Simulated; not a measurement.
# Nb3Ag: what a guessed cell relaxes into, part 2 of 4

Where does this trial cell of Nb3Ag go when cell and atoms are let free?

DFT PBE, scalar-relativistic, plane waves, PAW. The steps go on from the part before.

**3. Rough relaxation on the coarse mesh**

Input file input.yaml:

```yaml
crystal:
  lattice:
    - [6.12438532, 0.0, 0.0]
    - [-3.06219266, 5.30387327, 0.0]
    - [0.0, 0.0, 4.80559595]
  atoms:
    - { symbol: Nb, position: [0.80501205, 0.19498795, 0.0] }
    - { symbol: Nb, position: [0.80501205, 0.61002409, 0.0] }
    - { symbol: Nb, position: [0.38997591, 0.19498795, 0.0] }
    - { symbol: Nb, position: [0.19498795, 0.80501205, 0.0] }
    - { symbol: Nb, position: [0.19498795, 0.38997591, 0.0] }
    - { symbol: Nb, position: [0.61002409, 0.80501205, 0.0] }
    - { symbol: Ag, position: [0.0, 0.0, 0.5] }
    - { symbol: Ag, position: [0.0, 0.0, 0.0] }
basis:
  ecutwfc: 420
kpoints:
  mp_grid: { grid: [3, 3, 4] }
hamiltonian:
  xc: pbe
scf:
  occupations: { method: gaussian, width: 0.1 }
  lower_state_search: "off"
output:
  forces: true
  stress: true
  eigenvalues: true
relax:
  adjacent_minimum: "off"
  f_tol: 0.04
  max_steps: 70
  cell: { stress_tol: 0.4 }
```

Launch:

```bash
$ dft run input.yaml --threads 1 --pin off --max-ram 2560MiB --backend cpu --events-out ev --progress --plain --runs-dir out
```

Output:

```text
Warning: RAYON_NUM_THREADS=1 ignored (pool sized by the plan → 1); use --threads N
Engine: dft, aarch64-unknown-linux-gnu
Pseudopotentials: kind: paw
Pseudopotential: Nb, paw, valence charge 13, recommended cutoff 420 eV (normal), Nb.paw
Pseudopotential: Ag, paw, valence charge 19, recommended cutoff 420 eV (normal), Ag.paw
Functional definition: PBE
  parameter kappa = 0.804
  parameter beta = 0.06672455060314922
  exchange = pbe_x(kappa = kappa, mu = beta*pi^2/3)
  correlation = pbe_c(beta = beta)
Crystal: 8 atoms, lattice volume = 156.100 Å³
Basis set: ecut = 420 eV, 3011 PW (Γ), exchange–correlation on 90×90×72 points (8 copies of the dense FFT grid, shifted against one another)
Bands: 70, of which v1, the nominal top of the filled ones, is band 58 counted from 1 (57 counted from 0)
Symmetry: 24 space group operations
Space group: P6/mmm (ITA 191), of the structure as read, at distance tolerance 5.4e-5 Å
k-points: 9 of 36
Non-local potential: Nb, projectors of the file, l = 0: 3, l = 1: 2, l = 2: 2, l = 3: 1
Non-local potential: Ag, projectors of the file, l = 0: 3, l = 1: 2, l = 2: 2, l = 3: 1
PAW form: soft (Blöchl's): semilocal exchange-correlation on the pseudo side does not see the compensation charge
PAW one-centre angular grid: Nb, 590 points (default); XC on 64 Gauss nodes
PAW one-centre angular grid: Ag, 590 points (default); XC on 64 Gauss nodes
Initial density: superposition of atomic densities (neutral atoms: chi_scale 0, normalization atom), corrected by the library's trained network
Initial wavefunctions: pseudopotential atomic-orbital guess
Functional: x = pbe(κ = 0.804, μ = 0.2195149727645171), c = pbe(β = 0.06672455060314922)
SCF iter   1: F=—  HF=-42449.634277 eV  |F-HF|=—  |Δ(HF+E_count)|=         —  Δρ=2.47e-2  dr2=7.45e-1  ethr=1.77e-3  ⟨swp⟩=6.8  Hψ=2660  notcnv=0
preconditioner: auto → LDOS  [metal: Δε(μ)=0.024 eV  Ē_g=6.873 eV  σ=0.100 eV  W_gap=0.14  n_scr=44 (ndim 8)  ℏωp=21.4 eV  f_vac=0.125  D(μ)=7.68/eV (n_scr^D=70)  β→1.0]
SCF iter   2: F=—  HF=-42449.568588 eV  |F-HF|=—  |Δ(HF+E_count)|=   6.57e-2  Δρ=8.27e-3  dr2=2.08e-1  ethr=6.42e-4  ⟨swp⟩=2.2  Hψ=1297  notcnv=0  defer=28
SCF iter   3: F=—  HF=-42449.547305 eV  |F-HF|=—  |Δ(HF+E_count)|=   2.13e-2  Δρ=5.71e-3  dr2=6.69e-2  ethr=1.80e-4  ⟨swp⟩=2.2  Hψ=1129  notcnv=0  defer=28
SCF iter   4: F=—  HF=-42449.531780 eV  |F-HF|=—  |Δ(HF+E_count)|=   1.55e-2  Δρ=2.19e-3  dr2=1.00e-2  ethr=5.77e-5  ⟨swp⟩=2.0  Hψ=931  notcnv=0  defer=28
SCF iter   5: F=—  HF=-42449.529661 eV  |F-HF|=—  |Δ(HF+E_count)|=   2.12e-3  Δρ=8.16e-4  dr2=1.26e-3  ethr=8.65e-6  ⟨swp⟩=2.0  Hψ=840  notcnv=0  defer=28
SCF iter   6: F=—  HF=-42449.529339 eV  |F-HF|=—  |Δ(HF+E_count)|=   3.22e-4  Δρ=2.12e-4  dr2=7.74e-5  ethr=1.09e-6  ⟨swp⟩=2.0  Hψ=863  notcnv=0  defer=28
SCF iter   7: F=—  HF=-42449.529466 eV  |F-HF|=—  |Δ(HF+E_count)|=   1.27e-4  Δρ=7.08e-5  dr2=7.17e-6  ethr=6.67e-8  ⟨swp⟩=2.0  Hψ=1151  notcnv=0  defer=28
SCF iter   8: F=—  HF=-42449.529467 eV  |F-HF|=—  |Δ(HF+E_count)|=   7.91e-7  Δρ=1.14e-5  dr2=2.52e-7  ethr=6.18e-9  ⟨swp⟩=2.0  Hψ=1081  notcnv=0  defer=28
SCF iter   9: F=-42449.529467 eV  HF=-42449.529467 eV  |F-HF|=2.94e-9  |Δ(HF+E_count)|=   4.75e-8  Δρ=3.87e-6  dr2=2.92e-8  ethr=8.62e-11  ⟨swp⟩=11.6  Hψ=2746  notcnv=0
SCF 1 converged in 9 iterations: F = -42449.529467 eV  dr2 = 2.92e-8
relax step   1: F+E_penalty+E_count = -42449.52946704 eV  Δ(F+E_penalty+E_count) = +0.000e0 eV  max|allowed force component| = 1.899e1 eV/Å  Δτ_max = 0.0000 Å  P = +109.548 GPa  Ω = 156.100 Å³  (9 SCF iters, dr2 threshold 1.00e-7 eV, accepted)
Crystal: 8 atoms, lattice volume = 172.607 Å³
Basis set: ecut = 420 eV, 3413 PW (Γ), exchange–correlation on 90×90×72 points (8 copies of the dense FFT grid, shifted against one another)
Initial density: handed on by an earlier stage of this run
Initial wavefunctions: those handed on with the density
iter 1 solved again at ethr=2.31e-3 eV; its pass at ethr=3.10e-3 eV (dr2=2.68e0 eV) is discarded
SCF iter   1: F=—  HF=-42469.815698 eV  |F-HF|=—  |Δ(HF+E_count)|=         —  Δρ=2.96e-2  dr2=2.69e0  ethr=2.31e-3  ⟨swp⟩=1.0  Hψ=3181  notcnv=0
preconditioner: auto → LDOS  [insulator: Δε(μ)=0.137 eV  Ē_g=5.855 eV  σ=0.100 eV  W_gap=0.58  n_scr=44 (ndim 8)  ℏωp=20.4 eV  f_vac=0.116  D(μ)=6.04/eV (n_scr^D=44)  ε∞_Penn≈13.1  β→1.0]
SCF iter   2: F=—  HF=-42469.782660 eV  |F-HF|=—  |Δ(HF+E_count)|=   3.30e-2  Δρ=3.06e-2  dr2=2.50e0  ethr=2.31e-3  ⟨swp⟩=3.0  Hψ=1219  notcnv=0
SCF iter   3: F=—  HF=-42469.183401 eV  |F-HF|=—  |Δ(HF+E_count)|=   5.99e-1  Δρ=6.19e-3  dr2=9.01e-2  ethr=2.16e-3  ⟨swp⟩=2.2  Hψ=1049  notcnv=0  defer=38
SCF iter   4: F=—  HF=-42469.168828 eV  |F-HF|=—  |Δ(HF+E_count)|=   1.46e-2  Δρ=2.38e-3  dr2=1.07e-2  ethr=7.77e-5  ⟨swp⟩=2.0  Hψ=1244  notcnv=0  defer=38
SCF iter   5: F=—  HF=-42469.166862 eV  |F-HF|=—  |Δ(HF+E_count)|=   1.97e-3  Δρ=8.48e-4  dr2=9.19e-4  ethr=9.19e-6  ⟨swp⟩=2.0  Hψ=1093  notcnv=0  defer=38
SCF iter   6: F=—  HF=-42469.166987 eV  |F-HF|=—  |Δ(HF+E_count)|=   1.24e-4  Δρ=2.99e-4  dr2=1.24e-4  ethr=7.92e-7  ⟨swp⟩=2.0  Hψ=761  notcnv=0  defer=38
SCF iter   7: F=—  HF=-42469.167248 eV  |F-HF|=—  |Δ(HF+E_count)|=   2.61e-4  Δρ=7.16e-5  dr2=1.14e-5  ethr=1.07e-7  ⟨swp⟩=2.0  Hψ=815  notcnv=0  defer=38
SCF iter   8: F=—  HF=-42469.167248 eV  |F-HF|=—  |Δ(HF+E_count)|=   4.59e-8  Δρ=2.91e-5  dr2=1.68e-6  ethr=9.79e-9  ⟨swp⟩=2.0  Hψ=810  notcnv=0  defer=38
SCF iter   9: F=-42469.167247 eV  HF=-42469.167247 eV  |F-HF|=1.67e-7  |Δ(HF+E_count)|=   3.30e-7  Δρ=7.89e-6  dr2=2.22e-7  ethr=6.90e-10  ⟨swp⟩=10.3  Hψ=2557  notcnv=0
SCF 2 converged in 9 iterations: F = -42469.167247 eV  dr2 = 2.22e-7
relax step   2: F+E_penalty+E_count = -42469.16724728 eV  Δ(F+E_penalty+E_count) = -1.964e1 eV  max|allowed force component| = 5.518e0 eV/Å  Δτ_max = 0.1296 Å  P = +50.926 GPa  Ω = 172.607 Å³  energy of the carried Pulay correction = -6.010e-3 eV  (9 SCF iters, dr2 threshold 8.00e-7 eV, accepted)
Crystal: 8 atoms, lattice volume = 189.456 Å³
Basis set: ecut = 420 eV, 3689 PW (Γ), exchange–correlation on 90×90×72 points (8 copies of the dense FFT grid, shifted against one another)
iter 1 solved again at ethr=1.46e-3 eV; its pass at ethr=3.10e-3 eV (dr2=1.69e0 eV) is discarded
SCF iter   1: F=—  HF=-42476.058578 eV  |F-HF|=—  |Δ(HF+E_count)|=         —  Δρ=1.88e-2  dr2=1.69e0  ethr=1.46e-3  ⟨swp⟩=1.0  Hψ=3170  notcnv=0
preconditioner: auto → LDOS  [metal: Δε(μ)=0.028 eV  Ē_g=5.282 eV  σ=0.100 eV  W_gap=0.16  n_scr=44 (ndim 8)  ℏωp=19.5 eV  f_vac=0.109  D(μ)=16.65/eV (n_scr^D=204)  β→1.0]
SCF iter   2: F=—  HF=-42475.762680 eV  |F-HF|=—  |Δ(HF+E_count)|=   2.96e-1  Δρ=1.04e-2  dr2=2.05e-1  ethr=1.46e-3  ⟨swp⟩=2.1  Hψ=974  notcnv=0
SCF iter   3: F=—  HF=-42475.756531 eV  |F-HF|=—  |Δ(HF+E_count)|=   6.15e-3  Δρ=8.45e-3  dr2=1.45e-1  ethr=1.77e-4  ⟨swp⟩=2.0  Hψ=1330  notcnv=0  defer=29
SCF iter   4: F=—  HF=-42475.723568 eV  |F-HF|=—  |Δ(HF+E_count)|=   3.30e-2  Δρ=2.85e-3  dr2=2.01e-2  ethr=1.25e-4  ⟨swp⟩=2.3  Hψ=919  notcnv=0  defer=29
SCF iter   5: F=—  HF=-42475.719422 eV  |F-HF|=—  |Δ(HF+E_count)|=   4.15e-3  Δρ=7.02e-4  dr2=1.10e-3  ethr=1.73e-5  ⟨swp⟩=2.0  Hψ=817  notcnv=0  defer=29
SCF iter   6: F=—  HF=-42475.719231 eV  |F-HF|=—  |Δ(HF+E_count)|=   1.90e-4  Δρ=1.52e-4  dr2=2.87e-5  ethr=9.47e-7  ⟨swp⟩=2.0  Hψ=1116  notcnv=0  defer=29
SCF iter   7: F=—  HF=-42475.719446 eV  |F-HF|=—  |Δ(HF+E_count)|=   2.15e-4  Δρ=4.57e-5  dr2=1.84e-6  ethr=2.47e-8  ⟨swp⟩=2.0  Hψ=1118  notcnv=0  defer=29
SCF iter   8: F=-42475.719449 eV  HF=-42475.719449 eV  |F-HF|=3.76e-7  |Δ(HF+E_count)|=   2.56e-6  Δρ=1.86e-5  dr2=3.02e-7  ethr=6.90e-10  ⟨swp⟩=10.8  Hψ=2530  notcnv=0
SCF 3 converged in 8 iterations: F = -42475.719449 eV  dr2 = 3.02e-7
relax step   3: F+E_penalty+E_count = -42475.71944896 eV  Δ(F+E_penalty+E_count) = -6.552e0 eV  max|allowed force component| = 3.468e0 eV/Å  Δτ_max = 0.0270 Å  P = +27.338 GPa  Ω = 189.456 Å³  energy of the carried Pulay correction = -1.156e-2 eV  (8 SCF iters, dr2 threshold 8.00e-7 eV, accepted)
[... from here on, the SCF cycles and remarks between the steps are left out ...]
relax step   4: F+E_penalty+E_count = -42479.37539643 eV  Δ(F+E_penalty+E_count) = -3.656e0 eV  max|allowed force component| = 1.237e0 eV/Å  Δτ_max = 0.0514 Å  P = +10.440 GPa  Ω = 206.324 Å³  energy of the carried Pulay correction = -1.660e-2 eV  (7 SCF iters, dr2 threshold 8.00e-7 eV, accepted)
relax step   5: F+E_penalty+E_count = -42480.19578970 eV  Δ(F+E_penalty+E_count) = -8.204e-1 eV  max|allowed force component| = 3.597e-1 eV/Å  Δτ_max = 0.0307 Å  P = +2.728 GPa  Ω = 218.936 Å³  energy of the carried Pulay correction = -2.008e-2 eV  (7 SCF iters, dr2 threshold 8.00e-7 eV, accepted)
relax step   6: F+E_penalty+E_count = -42480.28194169 eV  Δ(F+E_penalty+E_count) = -8.615e-2 eV  max|allowed force component| = 4.836e-2 eV/Å  Δτ_max = 0.0168 Å  P = -0.012 GPa  Ω = 225.268 Å³  energy of the carried Pulay correction = -2.174e-2 eV  (7 SCF iters, dr2 threshold 8.00e-7 eV, accepted)
relax step   7: F+E_penalty+E_count = -42480.28200601 eV  Δ(F+E_penalty+E_count) = -6.432e-5 eV  max|allowed force component| = 4.378e-2 eV/Å  Δτ_max = 0.0038 Å  P = +0.120 GPa  Ω = 225.292 Å³  energy of the carried Pulay correction = -2.175e-2 eV  (7 SCF iters, dr2 threshold 1.46e-7 eV, accepted)
relax step   8: F+E_penalty+E_count = -42480.28227937 eV  Δ(F+E_penalty+E_count) = -2.734e-4 eV  max|allowed force component| = 1.792e-5 eV/Å  Δτ_max = 0.0016 Å  P = +0.003 GPa  Ω = 225.506 Å³  energy of the carried Pulay correction = -2.180e-2 eV  (6 SCF iters, dr2 threshold 1.20e-7 eV, accepted)
relax step   9: F+E_penalty+E_count = -42480.49557654 eV  Δ(F+E_penalty+E_count) = -2.133e-1 eV  max|allowed force component| = 3.623e-2 eV/Å  Δτ_max = 0.0000 Å  P = +1.618 GPa  Ω = 225.506 Å³  stress off target by 2.25e0 GPa  SCF on the basis re-selected at this cell (its energy is not comparable with the rows above)  (8 SCF iters)
relax step  10: F+E_penalty+E_count = -42480.52389832 eV  Δ(F+E_penalty+E_count) = -2.832e-2 eV  max|allowed force component| = 2.356e-2 eV/Å  Δτ_max = 0.0049 Å  P = +0.451 GPa  Ω = 229.458 Å³  energy of the carried Pulay correction = -6.625e-4 eV  (7 SCF iters, dr2 threshold 8.00e-7 eV, accepted)
relax step  11: F+E_penalty+E_count = -42480.52689357 eV  Δ(F+E_penalty+E_count) = -2.995e-3 eV  max|allowed force component| = 2.897e-3 eV/Å  Δτ_max = 0.0033 Å  P = -0.014 GPa  Ω = 231.077 Å³  energy of the carried Pulay correction = -9.359e-4 eV  (6 SCF iters, dr2 threshold 8.00e-7 eV, accepted)
iter 1 solved again at ethr=1.69e-7 eV; its pass at ethr=3.10e-3 eV (dr2=1.96e-4 eV) is discarded
SCF iter   1: F=—  HF=-42480.527793 eV  |F-HF|=—  |Δ(HF+E_count)|=         —  Δρ=5.31e-5  dr2=1.07e-6  ethr=1.69e-7  ⟨swp⟩=4.1  Hψ=3887  notcnv=0
preconditioner: auto → LDOS  [metal: Δε(μ)=0.016 eV  Ē_g=4.028 eV  σ=0.100 eV  W_gap=0.09  n_scr=56 (ndim 8)  ℏωp=17.6 eV  f_vac=0.087  D(μ)=21.18/eV (n_scr^D=258)  β→1.0]
SCF iter   2: F=—  HF=-42480.527757 eV  |F-HF|=—  |Δ(HF+E_count)|=   3.60e-5  Δρ=1.83e-5  dr2=6.81e-7  ethr=9.26e-10  ⟨swp⟩=2.4  Hψ=1155  notcnv=0
SCF iter   3: F=—  HF=-42480.527757 eV  |F-HF|=—  |Δ(HF+E_count)|=   6.76e-8  Δρ=1.26e-5  dr2=2.92e-7  ethr=5.87e-10  ⟨swp⟩=2.0  Hψ=1096  notcnv=0
SCF iter   4: F=—  HF=-42480.527757 eV  |F-HF|=—  |Δ(HF+E_count)|=   2.01e-8  Δρ=5.20e-6  dr2=3.60e-8  ethr=2.52e-10  ⟨swp⟩=2.0  Hψ=1030  notcnv=0
SCF iter   5: F=—  HF=-42480.527757 eV  |F-HF|=—  |Δ(HF+E_count)|=   1.17e-8  Δρ=2.83e-6  dr2=1.41e-8  ethr=3.10e-11  ⟨swp⟩=2.1  Hψ=968  notcnv=0
SCF iter   6: F=-42480.527757 eV  HF=-42480.527757 eV  |F-HF|=1.02e-10  |Δ(HF+E_count)|=   1.47e-8  Δρ=6.67e-7  dr2=8.31e-10  ethr=4.41e-12  ⟨swp⟩=3.3  Hψ=2199  notcnv=0
SCF 12 converged in 6 iterations: F = -42480.527757 eV  dr2 = 8.31e-10
relax step  12: F+E_penalty+E_count = -42480.52775673 eV  Δ(F+E_penalty+E_count) = -8.632e-4 eV  max|allowed force component| = 2.904e-3 eV/Å  Δτ_max = 0.0000 Å  P = -0.018 GPa  Ω = 231.077 Å³  stress off target by 3.50e-2 GPa  SCF on the basis re-selected at this cell (its energy is not comparable with the rows above)  (6 SCF iters)
basis re-selected at this cell: Δ(F+E_penalty+E_count) = -8.632e-4 eV, ΔP = -0.004 GPa vs the last step (what re-selecting the basis moved, of the pressure what is left beyond the Pulay correction that the steps carried, after the strain that the cell walked since its last selection, with what the two solves' SCF thresholds leave and, on support functions, any second-order correction that the steps lacked; it is no measure of the basis error at this ecutwfc). This SCF's stress stands 3.50e-2 GPa from its target on what of the cell is left free (relax.cell.stress_tol is 4.00e-1 GPa) and its largest allowed force component is 2.90e-3 eV/Å (relax.f_tol is 4.00e-2 eV/Å): within both
SCF converged after 6 iterations
Free energy (F): -42480.527757 eV
Harris-Foulkes:  -42480.527757 eV  (|F-HF|=1.02e-10)
Internal energy: -42480.421839 eV  (E = F + TS)
E sigma→0 (E₀):  -42480.474798 eV
Entropy (-TS):   -0.105918 eV (-13.240 meV/atom)
Fermi energy:    9.614274 eV
--- Per-component energies (eV) ---
  E_band       = -1834.008382
  E_kinetic    = 3416.743365
  E_local      = -16088.315158  (includes V_loc(G=0)·N_el)
  E_nonlocal   = 893.115918
  E_hartree    = 6574.220887
  E_xc         = -1410.913640
  E_vxc        = -1731.321612  (∫ρ·V_xc dr)
  E_paw        = -26247.846142  (= ΣΔE_a)
  E_vpaw       = -1472.672319  (= ΣTr[D̂ρ^β])
  E_aug_tail   = 0.000657  (compensation charges beyond the density's cutoff)
  E_ewald      = -9617.427727
  E_smearing   = -0.105918  (= −TS)
  E_closure    = 0.000000  (closes the sum)
  Σ components = -42480.527757   (vs F -42480.527757, Δ=0.00e0)
--- Forces (eV/Å), atoms counted from 1 ---
  atom   1  Nb     0.00251477    -0.00145191    -0.00000000
  atom   2  Nb    -0.00000000     0.00290381    -0.00000000
  atom   3  Nb    -0.00251477    -0.00145191    -0.00000000
  atom   4  Nb    -0.00251477     0.00145191     0.00000000
  atom   5  Nb     0.00000000    -0.00290381     0.00000000
  atom   6  Nb     0.00251477     0.00145191     0.00000000
  atom   7  Ag     0.00000000     0.00000000     0.00000000
  atom   8  Ag     0.00000000     0.00000000     0.00000000
  max |Σ_I F_I| component: 4.77e-18 eV/Å
--- Stress (GPa, compression-positive) ---
       -0.009120       0.000000       0.000000
        0.000000      -0.009120       0.000000
        0.000000       0.000000      -0.034993
  P = ⅓ Tr σ = -0.0177 GPa (-0.177 kbar)
--- Band table (eV; the first three rows and the last of 9) ---
  k-point 0: bands = ["-83.0481", "-81.9353", "-46.5723", "-46.5294", "-46.5294", "-45.4926", "-45.3661", "-45.3572", "-45.3572", "-45.2427", "-45.0167", "-45.0167", "-44.9599", "-44.9599", "-22.3788", "-22.0428", "-21.6588", "-21.6588", "-21.5904", "-21.5904", "-21.5488", "-21.4286", "-21.2623", "-21.2623", "-21.2085", "-21.2085", "-21.1018", "-20.5687", "-20.5687", "-20.3394", "-20.3394", "-20.3141", "2.7595", "3.7252", "3.7252", "3.9923", "4.1780", "4.1780", "5.6408", "5.9237", "5.9237", "6.6022", "6.6022", "6.6904", "7.3193", "7.3470", "7.3470", "8.1884", "8.3350", "8.4151", "8.4151", "8.4490", "8.5309", "8.5309", "9.3662", "9.5583", "9.5583", "9.6036", "9.6346", "9.6346", "9.6931", "9.6931", "10.4054", "10.4427", "10.8144", "10.8144", "10.9145", "10.9145", "11.3803", "11.9043"]
  k-point 1: bands = ["-83.0477", "-81.9357", "-46.5434", "-46.5291", "-46.5291", "-45.5245", "-45.3661", "-45.3575", "-45.3575", "-45.2427", "-45.0167", "-45.0167", "-44.9599", "-44.9599", "-22.3787", "-22.0427", "-21.6588", "-21.6588", "-21.5903", "-21.5903", "-21.5499", "-21.4295", "-21.2631", "-21.2631", "-21.2091", "-21.2091", "-21.1017", "-20.5687", "-20.5687", "-20.3394", "-20.3394", "-20.3141", "3.3074", "3.9708", "3.9708", "4.1465", "4.2006", "4.2006", "5.7287", "5.8885", "5.8885", "5.9840", "5.9840", "6.4603", "7.0120", "7.6200", "7.6200", "8.1267", "8.1759", "8.3019", "8.3019", "8.3024", "8.4351", "8.4351", "9.3880", "9.3880", "9.8912", "9.8993", "9.9338", "9.9338", "10.1889", "10.1889", "10.2534", "10.3484", "10.4500", "10.9439", "10.9439", "11.1642", "11.1642", "11.8848"]
  k-point 2: bands = ["-83.0474", "-81.9360", "-46.5289", "-46.5289", "-46.5126", "-45.5583", "-45.3661", "-45.3578", "-45.3578", "-45.2427", "-45.0167", "-45.0167", "-44.9599", "-44.9599", "-22.3786", "-22.0427", "-21.6587", "-21.6587", "-21.5902", "-21.5902", "-21.5511", "-21.4303", "-21.2638", "-21.2638", "-21.2098", "-21.2098", "-21.1017", "-20.5686", "-20.5686", "-20.3394", "-20.3394", "-20.3141", "3.9111", "4.2239", "4.2239", "4.3799", "4.3799", "5.1235", "5.2208", "5.3401", "5.3401", "5.8525", "5.8525", "5.8844", "6.5841", "7.7588", "7.7588", "8.0204", "8.1351", "8.1578", "8.1578", "8.2405", "8.4322", "8.4322", "9.3055", "9.3055", "9.3374", "10.1256", "10.1256", "10.2972", "10.4531", "10.5325", "10.6418", "10.6622", "10.6622", "11.4334", "11.4334", "11.5814", "11.5814", "11.8434"]
  k-point 8: bands = ["-83.0474", "-81.9360", "-46.5290", "-46.5290", "-46.5126", "-45.5583", "-45.3578", "-45.3578", "-45.3065", "-45.3065", "-45.0514", "-44.9853", "-44.9853", "-44.9266", "-22.2401", "-22.2401", "-21.9373", "-21.6268", "-21.6268", "-21.4946", "-21.4946", "-21.2953", "-21.2330", "-21.2330", "-21.2274", "-21.1779", "-20.7333", "-20.6758", "-20.6758", "-20.4574", "-20.4574", "-20.2564", "4.0667", "4.0667", "4.2033", "4.3654", "4.3654", "5.2371", "5.3190", "5.3190", "5.8114", "5.8559", "5.8559", "7.0589", "7.2383", "7.2658", "7.2658", "7.5344", "7.5344", "7.8225", "7.8225", "7.8313", "8.5079", "8.5079", "8.6191", "8.6191", "9.2156", "9.9231", "9.9231", "9.9546", "9.9546", "10.4044", "10.8750", "10.8794", "11.3745", "11.3745", "11.5364", "11.5364", "12.1466", "12.1472"]
--- Relaxed structure (10 steps of the walk, 10 accepted, 2 SCFs on fresh bases) ---
  F+E_penalty+E_count = -42480.52775673 eV   max|allowed force component| = 2.904e-3 eV/Å   (the final SCF, on the basis selected at the relaxed cell)
  cell:  # Å, volume = 231.0771 Å³
    - [7.376293111131578, -6.851589047493638e-35, 0.0]
    - [-3.688146555565789, 6.388057220000098, 0.0]
    - [0.0, 0.0, 4.903994476932546]
  atoms:
    - { symbol: Nb, position: [0.7799490527241024, 0.22005094727589777, 0.0] }
    - { symbol: Nb, position: [0.7799490527241023, 0.5598981054482044, 0.0] }
    - { symbol: Nb, position: [0.4401018945517956, 0.22005094727589777, 0.0] }
    - { symbol: Nb, position: [0.2200509472758977, 0.7799490527241022, 0.0] }
    - { symbol: Nb, position: [0.22005094727589777, 0.44010189455179555, 0.0] }
    - { symbol: Nb, position: [0.5598981054482044, 0.7799490527241022, 0.0] }
    - { symbol: Ag, position: [6.751428892441314e-19, 3.5006421268369605e-19, 0.5] }
    - { symbol: Ag, position: [6.751428892441309e-19, 3.500642126836961e-19, 0.0] }
```

Wall time 76 s (1 thread of Arm Neoverse V2, shared host); peak memory 0.51 GiB.

Relaxation path:

| step | energy from step 1 (eV/cell) | largest force component (eV/Å) | pressure (GPa) | volume (Å³) |
| --- | --- | --- | --- | --- |
| 1 | 0.0000 | 18.9875 | 109.55 | 156.10 |
| 2 | -19.6378 | 5.5184 | 50.93 | 172.61 |
| 3 | -26.1900 | 3.4685 | 27.34 | 189.46 |
| 4 | -29.8459 | 1.2372 | 10.44 | 206.32 |
| 5 | -30.6663 | 0.3597 | 2.73 | 218.94 |
| 6 | -30.7525 | 0.0484 | -0.01 | 225.27 |
| 7 | -30.7525 | 0.0438 | 0.12 | 225.29 |
| 8 | -30.7528 | 0.0000 | 0.00 | 225.51 |
| 9 | -30.9661 | 0.0362 | 1.62 | 225.51 |
| 10 | -30.9944 | 0.0236 | 0.45 | 229.46 |
| 11 | -30.9974 | 0.0029 | -0.01 | 231.08 |
| 12 | -30.9983 | 0.0029 | -0.02 | 231.08 |

Step 1 is the start. Steps 9, 12 each repeat the geometry before them on a plane-wave basis chosen anew, so the energy can jump there without any move.

|  | before | after | change |
| --- | --- | --- | --- |
| a (Å) | 6.124 | 7.376 | +20.4 % |
| b (Å) | 6.124 | 7.376 | +20.4 % |
| c (Å) | 4.806 | 4.904 | +2.0 % |
| volume (Å³/atom) | 19.51 | 28.88 | +48.0 % |
| shortest distance (Å) | 2.068 | 2.452 | +18.5 % |
| space group (0.01 Å) | P6/mmm | P6/mmm | same |

Forces and stress were held to the start's 24 operations: a distortion of lower symmetry was not tested.

[end of part 2 of 4]
